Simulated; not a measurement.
# NaS5: a trial structure relaxed, part 3 of 3

The task: take a trial cell of NaS5 to zero force and stress.

DFT PBE, scalar-relativistic, plane waves, PAW. Earlier steps stand in the parts before.

## Step 4: Another rough relaxation

The end of the coarse run is made exact in the group found at a tolerance of 0.06 Å and reduced to its primitive cell.

Input file input.yaml:

```yaml
crystal:
  lattice:
    - [6.4932117137, 0.0, 0.0]
    - [-3.2466058569, 5.6232862962, 0.0]
    - [0.0, 0.0, 3.4276037271]
  atoms:
    - { symbol: Na, position: [0.0, 0.0, 0.0] }
    - { symbol: S, position: [0.5, 0.0, 0.5] }
    - { symbol: S, position: [0.5, 0.5, 0.5] }
    - { symbol: S, position: [0.0, 0.5, 0.5] }
    - { symbol: S, position: [0.3333333333, 0.6666666667, 0.0] }
    - { symbol: S, position: [0.6666666667, 0.3333333333, 0.0] }
basis:
  ecutwfc: 420
kpoints:
  mp_grid: { grid: [3, 3, 6] }
hamiltonian:
  xc: pbe
scf:
  occupations: { method: gaussian, width: 0.1 }
  lower_state_search: "off"
output:
  forces: true
  stress: true
  eigenvalues: true
relax:
  adjacent_minimum: "off"
  f_tol: 0.04
  max_steps: 70
  cell: { stress_tol: 0.4 }
```

Launch:

```bash
$ dft run input.yaml --threads 1 --pin off --max-ram 2560MiB --backend cpu --events-out ev --progress --plain --runs-dir out
```

What it wrote (excerpt; [...] marks lines left out):

```text
[...]
relax step   3: F+E_penalty+E_count = -5994.75645846 eV  Δ(F+E_penalty+E_count) = +4.173e-5 eV  max|allowed force component| = 6.650e-18 eV/Å  Δτ_max = 0.0000 Å  P = -0.220 GPa  Ω = 124.012 Å³  stress off target by 2.61e-1 GPa  SCF on the basis re-selected at this cell (its energy is not [...]
SCF converged after 3 iterations
Free energy (F): -5994.756458 eV
[...]
E sigma→0 (E₀):  -5994.747757 eV
[...]
  atoms:
    - { symbol: Na, position: [8.007636346709618e-36, 7.729851654690898e-37, -5.795634610449096e-70] }
    - { symbol: S, position: [0.49999999999999994, -4.0411115592958515e-28, 0.5] }
    - { symbol: S, position: [0.5, 0.49999999999999994, 0.5] }
    - { symbol: S, position: [5.55529029597201e-17, 0.4999999999999999, 0.5] }
    - { symbol: S, position: [0.3333333333333333, 0.6666666666666666, 7.90355505731335e-35] }
    - { symbol: S, position: [0.6666666666666667, 0.3333333333333332, -9.62964972193618e-35] }
```

Run time: 13 s. Hardware: 1 thread of Arm Neoverse N1, shared host; peak memory 0.35 GiB.

## Step 5: Full relaxation

The end of the coarse run is made exact in the group found at a tolerance of 0.06 Å and reduced to its primitive cell.

Input file input.yaml:

```yaml
crystal:
  lattice:
    - [6.4894429591, 0.0, 0.0]
    - [-3.2447214795, 5.620022459, 0.0]
    - [0.0, 0.0, 3.4003076412]
  atoms:
    - { symbol: Na, position: [0.0, 0.0, 0.0] }
    - { symbol: S, position: [0.5, 0.0, 0.5] }
    - { symbol: S, position: [0.5, 0.5, 0.5] }
    - { symbol: S, position: [0.0, 0.5, 0.5] }
    - { symbol: S, position: [0.3333333333, 0.6666666667, 0.0] }
    - { symbol: S, position: [0.6666666667, 0.3333333333, 0.0] }
basis:
  ecutwfc: 420
kpoints:
  mp_grid: { grid: [6, 6, 12] }
hamiltonian:
  xc: pbe
scf:
  occupations: { method: gaussian, width: 0.1 }
output:
  forces: true
  stress: true
  eigenvalues: true
relax:
  adjacent_minimum: "off"
  f_tol: 0.01
  max_steps: 80
  cell: { stress_tol: 0.05 }
```

Launch:

```bash
$ dft run input.yaml --threads 1 --pin off --max-ram 2560MiB --backend cpu --events-out ev --progress --plain --runs-dir out
```

What it wrote:

```text
Warning: RAYON_NUM_THREADS=1 ignored (pool sized by the plan → 1); use --threads N
[... 9 set-up lines as earlier in the session ...]
Crystal: 6 atoms, lattice volume = 124.012 Å³
Basis set: ecut = 420 eV, 2447 PW (Γ), exchange–correlation on 90×90×48 points (8 copies of the dense FFT grid, shifted against one another)
Bands: 26, of which v1, the nominal top of the filled ones, is band 20 counted from 1 (19 counted from 0)
[... 2 set-up lines as earlier in the session ...]
k-points: 49 of 432
[... 8 set-up lines as earlier in the session ...]
SCF iter   1: F=—  HF=-5994.815842 eV  |F-HF|=—  |Δ(HF+E_count)|=         —  Δρ=3.45e-3  dr2=1.64e-2  ethr=1.77e-3  ⟨swp⟩=7.2  Hψ=6058  notcnv=0
preconditioner: auto → LDOS  [metal: Δε(μ)=0.052 eV  Ē_g=8.962 eV  σ=0.100 eV  W_gap=0.28  n_scr=32 (ndim 8)  ℏωp=18.6 eV  f_vac=0.019  D(μ)=1.40/eV (n_scr^D=6)  β→1.0]
SCF iter   2: F=—  HF=-5994.815206 eV  |F-HF|=—  |Δ(HF+E_count)|=   6.37e-4  Δρ=1.25e-3  dr2=2.82e-3  ethr=4.21e-5  ⟨swp⟩=2.0  Hψ=2309  notcnv=0  defer=8
SCF iter   3: F=—  HF=-5994.814424 eV  |F-HF|=—  |Δ(HF+E_count)|=   7.82e-4  Δρ=1.43e-4  dr2=2.51e-5  ethr=7.23e-6  ⟨swp⟩=2.5  Hψ=1872  notcnv=0  defer=9
SCF iter   4: F=—  HF=-5994.814656 eV  |F-HF|=—  |Δ(HF+E_count)|=   2.32e-4  Δρ=3.54e-5  dr2=1.34e-6  ethr=6.45e-8  ⟨swp⟩=2.0  Hψ=2177  notcnv=0  defer=9
iter 5 did not close the SCF: its close was put off for the readings that it lacked (scf_convergence_deferred on its scf_iter line)
SCF iter   5: F=-5994.814656 eV  HF=-5994.814656 eV  |F-HF|=8.05e-9  |Δ(HF+E_count)|=   7.78e-8  Δρ=7.48e-6  dr2=3.42e-8  ethr=3.43e-9  ⟨swp⟩=2.0  Hψ=2146  notcnv=0  defer=9
SCF iter   6: F=-5994.814656 eV  HF=-5994.814656 eV  |F-HF|=1.80e-10  |Δ(HF+E_count)|=   2.28e-8  Δρ=1.88e-6  dr2=2.22e-9  ethr=8.76e-11  ⟨swp⟩=6.1  Hψ=5273  notcnv=0
SCF 1 converged in 6 iterations: F = -5994.814656 eV  dr2 = 2.22e-9
relax step   1: F+E_penalty+E_count = -5994.81465579 eV  Δ(F+E_penalty+E_count) = +0.000e0 eV  max|allowed force component| = 2.698e-17 eV/Å  Δτ_max = 0.0000 Å  P = +0.102 GPa  Ω = 124.012 Å³  (6 SCF iters, dr2 threshold 1.00e-7 eV, accepted)
Crystal: 6 atoms, lattice volume = 124.372 Å³
[... 2 set-up lines as earlier in the session ...]
iter 1 solved again at ethr=2.47e-7 eV; its pass at ethr=3.10e-3 eV (dr2=9.64e-5 eV) is discarded
SCF iter   1: F=—  HF=-5994.815956 eV  |F-HF|=—  |Δ(HF+E_count)|=         —  Δρ=5.22e-4  dr2=2.39e-4  ethr=2.47e-7  ⟨swp⟩=3.0  Hψ=7036  notcnv=0
eigensolver tolerance schedule calibrated: the retry pair's looser diagonalisation under-reported the residual by θ = 0.60 (0.15/decade); ethr = c·dr2/N_el runs at the constant in force after the calibration composes with the one it found (an armed cap, an earlier calibration), c = 4.7e-2
preconditioner: auto → LDOS  [metal: Δε(μ)=0.061 eV  Ē_g=8.948 eV  σ=0.100 eV  W_gap=0.31  n_scr=32 (ndim 8)  ℏωp=18.5 eV  f_vac=0.023  D(μ)=1.29/eV (n_scr^D=6)  β→1.0]
SCF iter   2: F=—  HF=-5994.816131 eV  |F-HF|=—  |Δ(HF+E_count)|=   1.75e-4  Δρ=1.40e-4  dr2=3.74e-5  ethr=2.47e-7  ⟨swp⟩=2.0  Hψ=2177  notcnv=0
SCF iter   3: F=—  HF=-5994.816116 eV  |F-HF|=—  |Δ(HF+E_count)|=   1.53e-5  Δρ=2.72e-5  dr2=7.09e-7  ethr=4.53e-8  ⟨swp⟩=2.0  Hψ=2236  notcnv=0
SCF iter   4: F=-5994.816116 eV  HF=-5994.816116 eV  |F-HF|=1.17e-8  |Δ(HF+E_count)|=   1.93e-7  Δρ=6.71e-6  dr2=2.97e-8  ethr=3.66e-10  ⟨swp⟩=5.5  Hψ=5619  notcnv=0
SCF 2 converged in 4 iterations: F = -5994.816116 eV  dr2 = 2.97e-8
relax step   2: F+E_penalty+E_count = -5994.81611593 eV  Δ(F+E_penalty+E_count) = -1.460e-3 eV  max|allowed force component| = 6.862e-17 eV/Å  Δτ_max = 0.0000 Å  P = +0.043 GPa  Ω = 124.372 Å³  energy of the carried Pulay correction = -1.244e-5 eV  (4 SCF iters, dr2 threshold 3.02e-7 eV, accepted)
Crystal: 6 atoms, lattice volume = 124.384 Å³
iter 1 solved again at ethr=6.60e-9 eV; its pass at ethr=3.10e-3 eV (dr2=2.58e-6 eV) is discarded
SCF iter   1: F=—  HF=-5994.815966 eV  |F-HF|=—  |Δ(HF+E_count)|=         —  Δρ=8.47e-5  dr2=5.74e-6  ethr=6.60e-9  ⟨swp⟩=3.0  Hψ=6916  notcnv=0
preconditioner: auto → LDOS  [metal: Δε(μ)=0.066 eV  Ē_g=8.944 eV  σ=0.100 eV  W_gap=0.34  n_scr=32 (ndim 8)  ℏωp=18.5 eV  f_vac=0.024  D(μ)=1.32/eV (n_scr^D=6)  β→1.0]
SCF iter   2: F=—  HF=-5994.816183 eV  |F-HF|=—  |Δ(HF+E_count)|=   2.17e-4  Δρ=1.62e-5  dr2=4.71e-7  ethr=6.60e-9  ⟨swp⟩=2.0  Hψ=2040  notcnv=0
SCF iter   3: F=-5994.816183 eV  HF=-5994.816183 eV  |F-HF|=1.36e-8  |Δ(HF+E_count)|=   1.66e-7  Δρ=3.39e-6  dr2=1.90e-8  ethr=1.36e-10  ⟨swp⟩=6.0  Hψ=5245  notcnv=0
SCF 3 converged in 3 iterations: F = -5994.816183 eV  dr2 = 1.90e-8
relax step   3: F+E_penalty+E_count = -5994.81618259 eV  Δ(F+E_penalty+E_count) = -6.666e-5 eV  max|allowed force component| = 1.156e-17 eV/Å  Δτ_max = 0.0000 Å  P = +0.020 GPa  Ω = 124.384 Å³  energy of the carried Pulay correction = -1.312e-5 eV  (3 SCF iters, dr2 threshold 5.31e-8 eV, accepted)
[... 1 set-up line as earlier in the session ...]
iter 1 solved again at ethr=2.32e-7 eV; its pass at ethr=3.10e-3 eV (dr2=9.03e-5 eV) is discarded
SCF iter   1: F=—  HF=-5994.815750 eV  |F-HF|=—  |Δ(HF+E_count)|=         —  Δρ=8.00e-5  dr2=1.76e-7  ethr=2.32e-7  ⟨swp⟩=3.1  Hψ=9287  notcnv=0
SCF iter   2: F=—  HF=-5994.816195 eV  |F-HF|=—  |Δ(HF+E_count)|=   4.46e-4  Δρ=4.61e-6  dr2=4.19e-8  ethr=4.51e-10  ⟨swp⟩=2.0  Hψ=2246  notcnv=0
SCF iter   3: F=—  HF=-5994.816195 eV  |F-HF|=—  |Δ(HF+E_count)|=   1.49e-8  Δρ=1.68e-6  dr2=2.16e-9  ethr=1.07e-10  ⟨swp⟩=2.0  Hψ=2234  notcnv=0
SCF iter   4: F=—  HF=-5994.816195 eV  |F-HF|=—  |Δ(HF+E_count)|=   7.30e-9  Δρ=3.97e-7  dr2=1.07e-10  ethr=5.54e-12  ⟨swp⟩=2.0  Hψ=2218  notcnv=0
SCF iter   5: F=-5994.816195 eV  HF=-5994.816195 eV  |F-HF|=9.09e-13  |Δ(HF+E_count)|=  8.28e-11  Δρ=5.56e-8  dr2=9.67e-12  ethr=1.00e-12  ⟨swp⟩=4.0  Hψ=4320  notcnv=0
SCF 4 converged in 5 iterations: F = -5994.816195 eV  dr2 = 9.67e-12
relax step   4: F+E_penalty+E_count = -5994.81619540 eV  Δ(F+E_penalty+E_count) = -1.282e-5 eV  max|allowed force component| = 2.159e-17 eV/Å  Δτ_max = 0.0000 Å  P = +0.020 GPa  Ω = 124.384 Å³  stress off target by 2.31e-2 GPa  SCF on the basis re-selected at this cell (its energy is not comparable with the rows above)  (5 SCF iters)
basis re-selected at this cell: Δ(F+E_penalty+E_count) = -1.282e-5 eV, ΔP = -0.000 GPa vs the last step (what re-selecting the basis moved, of the pressure what is left beyond the Pulay correction that the steps carried, after the strain that the cell walked since its last selection, with what the two solves' SCF thresholds leave and, on support functions, any second-order correction that the steps lacked; it is no measure of the basis error at this ecutwfc). This SCF's stress stands 2.31e-2 GPa from its target on what of the cell is left free (relax.cell.stress_tol is 5.00e-2 GPa) and its largest allowed force component is 2.16e-17 eV/Å (relax.f_tol is 1.00e-2 eV/Å): within both
SCF converged after 5 iterations
Free energy (F): -5994.816195 eV
Harris-Foulkes:  -5994.816195 eV  (|F-HF|=9.09e-13)
Internal energy: -5994.809600 eV  (E = F + TS)
E sigma→0 (E₀):  -5994.812897 eV
Entropy (-TS):   -0.006596 eV (-1.099 meV/atom)
Fermi energy:    6.102215 eV
--- Per-component energies (eV) ---
  E_band       = -226.414617
  E_kinetic    = 644.342753
  E_local      = -1874.055157  (includes V_loc(G=0)·N_el)
  E_nonlocal   = 261.501470
  E_hartree    = 644.375808
  E_xc         = -520.708257
  E_vxc        = -482.447630  (∫ρ·V_xc dr)
  E_paw        = -3263.843490  (= ΣΔE_a)
  E_vpaw       = -64.507692  (= ΣTr[D̂ρ^β])
  E_aug_tail   = -0.000012  (compensation charges beyond the density's cutoff)
  E_ewald      = -1886.422716
  E_smearing   = -0.006596  (= −TS)
  E_closure    = 0.000000  (closes the sum)
  Σ components = -5994.816195   (vs F -5994.816195, Δ=0.00e0)
--- Forces (eV/Å), atoms counted from 1 ---
  atom   1  Na     0.00000000     0.00000000     0.00000000
  atom   2  S      0.00000000     0.00000000     0.00000000
  atom   3  S      0.00000000     0.00000000     0.00000000
  atom   4  S      0.00000000     0.00000000     0.00000000
  atom   5  S      0.00000000     0.00000000    -0.00000000
  atom   6  S     -0.00000000    -0.00000000     0.00000000
  max |Σ_I F_I| component: 9.25e-18 eV/Å
--- Stress (GPa, compression-positive) ---
        0.018851      -0.000000       0.000000
        0.000000       0.018851      -0.000000
        0.000000      -0.000000       0.023141
  P = ⅓ Tr σ = 0.0203 GPa (0.203 kbar)
--- Band table (eV; the first three rows and the last of 49) ---
  k-point 0: bands = ["-47.5017", "-19.4251", "-19.3869", "-19.3869", "-10.4507", "-8.2377", "-6.9631", "-6.9631", "-2.9157", "0.0877", "0.0877", "1.3126", "3.5252", "3.8829", "3.8829", "4.5062", "4.5062", "4.5699", "4.7180", "4.7180", "5.2198", "6.4538", "8.8447", "8.8447", "9.3890", "9.9212"]
  k-point 1: bands = ["-47.5016", "-19.4281", "-19.3866", "-19.3866", "-10.3744", "-8.1793", "-6.9095", "-6.9095", "-3.2109", "0.1642", "0.1642", "1.4714", "2.4328", "3.4177", "3.4177", "3.9242", "3.9242", "5.2494", "5.7111", "5.7111", "5.7190", "6.5959", "8.4210", "8.4210", "9.1252", "10.2122"]
  k-point 2: bands = ["-47.5012", "-19.4362", "-19.3857", "-19.3857", "-10.1462", "-8.0098", "-6.7550", "-6.7550", "-3.9528", "0.3929", "0.3929", "1.0557", "1.8638", "2.2310", "2.2310", "4.0347", "4.0347", "5.3323", "6.6391", "6.6391", "6.9760", "7.2493", "7.4701", "7.4701", "8.4388", "11.0474"]
  k-point 48: bands = ["-47.4995", "-19.4695", "-19.3823", "-19.3823", "-7.5312", "-7.5312", "-6.9990", "-6.9990", "-5.9477", "-0.7178", "0.0909", "0.0909", "0.7553", "0.7553", "3.2242", "3.2845", "4.0994", "4.4172", "4.4172", "7.0415", "7.0415", "7.2873", "8.6240", "8.6240", "10.5283", "10.8403"]
--- Relaxed structure (3 steps of the walk, 3 accepted, 1 SCFs on fresh bases) ---
  F+E_penalty+E_count = -5994.81619540 eV   max|allowed force component| = 2.159e-17 eV/Å   (the final SCF, on the basis selected at the relaxed cell)
  cell:  # Å, volume = 124.3844 Å³
    - [6.513269017189222, -2.8973567743143798e-11, 1.670842134977473e-34]
    - [-3.256634508569519, 5.640656430582455, -7.449840840695297e-35]
    - [8.754799625494534e-35, 5.471749765934084e-36, 3.3856126916762617]
  atoms:
    - { symbol: Na, position: [-8.071935065175554e-36, -6.663432055814414e-36, -4.245224888829008e-36] }
    - { symbol: S, position: [0.49999999999999994, 4.038967829881303e-28, 0.5000000000000001] }
    - { symbol: S, position: [0.49999999999999994, 0.5, 0.5000000000000001] }
    - { symbol: S, position: [-6.963255487840307e-36, 0.49999999999999994, 0.5000000000000001] }
    - { symbol: S, position: [0.33333333333333337, 0.6666666666666667, -1.1472708738648638e-35] }
    - { symbol: S, position: [0.6666666666666667, 0.3333333333333333, -1.2062707420266558e-35] }
```

It took 60 s on 1 thread of Arm Neoverse N1, shared host; peak memory 0.42 GiB.

The steps of the relaxation:

| step | E - E(step 1) (eV/cell) | largest force component (eV/Å) | pressure (GPa) | volume (Å³) |
| --- | --- | --- | --- | --- |
| 1 | 0.0000 | 0.0000 | 0.10 | 124.01 |
| 2 | -0.0015 | 0.0000 | 0.04 | 124.37 |
| 3 | -0.0015 | 0.0000 | 0.02 | 124.38 |
| 4 | -0.0015 | 0.0000 | 0.02 | 124.38 |

Step 1 is the start. Step 4 repeats the geometry before it on a plane-wave basis chosen anew for that cell, so its energy need not be comparable with the rows above.

|  | before | after | change |
| --- | --- | --- | --- |
| a (Å) | 6.489 | 6.513 | +0.4 % |
| b (Å) | 6.489 | 6.513 | +0.4 % |
| c (Å) | 3.400 | 3.386 | -0.4 % |
| volume (Å³/atom) | 20.67 | 20.73 | +0.3 % |
| shortest distance (Å) | 2.530 | 2.530 | 0.0 % |
| space group (0.01 Å) | P6/mmm | P6/mmm | same |

Forces and stress were held to the start's 24 operations: a distortion of lower symmetry was not tested.

## Step 6: Changed: ecutrho_ratio 12, mp_grid.grid [4, 4, 8]

Input file input.yaml:

```yaml
crystal:
  lattice:
    - [6.5132690172, 0.0, 0.0]
    - [-3.2566345086, 5.6406564306, 0.0]
    - [0.0, 0.0, 3.3856126917]
  atoms:
    - { symbol: Na, position: [0.0, 0.0, 0.0] }
    - { symbol: S, position: [0.5, 0.0, 0.5] }
    - { symbol: S, position: [0.5, 0.5, 0.5] }
    - { symbol: S, position: [0.0, 0.5, 0.5] }
    - { symbol: S, position: [0.3333333333, 0.6666666667, 0.0] }
    - { symbol: S, position: [0.6666666667, 0.3333333333, 0.0] }
basis:
  ecutwfc: 420
  ecutrho_ratio: 12
kpoints:
  mp_grid: { grid: [4, 4, 8] }
hamiltonian:
  xc: pbe
scf:
  occupations: { method: gaussian, width: 0.1 }
output:
  forces: true
  eigenvalues: true
  stress: true
```

Launch:

```bash
$ dft run input.yaml --threads 1 --pin off --max-ram 2560MiB --backend cpu --events-out ev --progress --plain --runs-dir out
```

What it wrote (excerpt; [...] marks lines left out):

```text
Warning: RAYON_NUM_THREADS=1 ignored (pool sized by the plan → 1); use --threads N
[...]
[... 4 set-up lines as earlier in the session ...]
[...]
Crystal: 6 atoms, lattice volume = 124.384 Å³
[...]
  atom   3  S      0.00000000     0.00000000     0.00000000
  atom   4  S      0.00000000     0.00000000     0.00000000
  atom   5  S      0.00000000     0.00000000     0.00000000
  atom   6  S      0.00000000    -0.00000000     0.00000000
[...]
--- Stress (GPa, compression-positive) ---
        0.240318      -0.000000       0.000000
       -0.000000       0.240318       0.000000
        0.000000       0.000000       0.397053
  P = ⅓ Tr σ = 0.2926 GPa (2.926 kbar)
--- Band table (eV; the first three rows and the last of 20) ---
[... band rows left out ...]
[...]
```

It took 8.4 s on 1 thread of Arm Neoverse N1, shared host; peak memory 0.56 GiB.

| run | ending | energy change | pressure (GPa) | gap (eV) | force (eV/Å) | cycles | time |
| --- | --- | --- | --- | --- | --- | --- | --- |
| step 5 | converged | 0 | 0.0 | 0.00 | 0.00 | - | 60 s |
| variant | converged | -1.0 meV/atom | 0.3 | 0.00 | 0.00 | 6 | 8.4 s |

Changing the numerical grids and k-point mesh moves the energy by -1.0 meV/atom. The mesh and an integration grid changed together, so this run can't say which moved the energy.

## Step 7: What came out

The summary covers parts 1 to 3. Changes of volume or cell count from the first structure of part 1.

| quantity | value |
| --- | --- |
| symmetry at the end (tolerance 0.05 Å) | space group P6/mmm (No. 191) |
| conventional cell | a = 6.513 Å, b = 6.513 Å, c = 3.386 Å, α = 90.00°, β = 90.00°, γ = 120.00° |
| volume | 20.73 Å³/atom |
| energy over the elements | +0.32 eV/atom |
| gap on the mesh | none (metal) |

**Reading.** The space group P6/mmm (No. 191) is kept, and the volume per atom shrinks by 1.2 % from the first guess. The formation energy is positive, so the separate elements lie lower. No finished test with a distortion of lower symmetry is shown, so the end may be a saddle point. The final runs have no spin polarisation, so a magnetic state may lie lower.
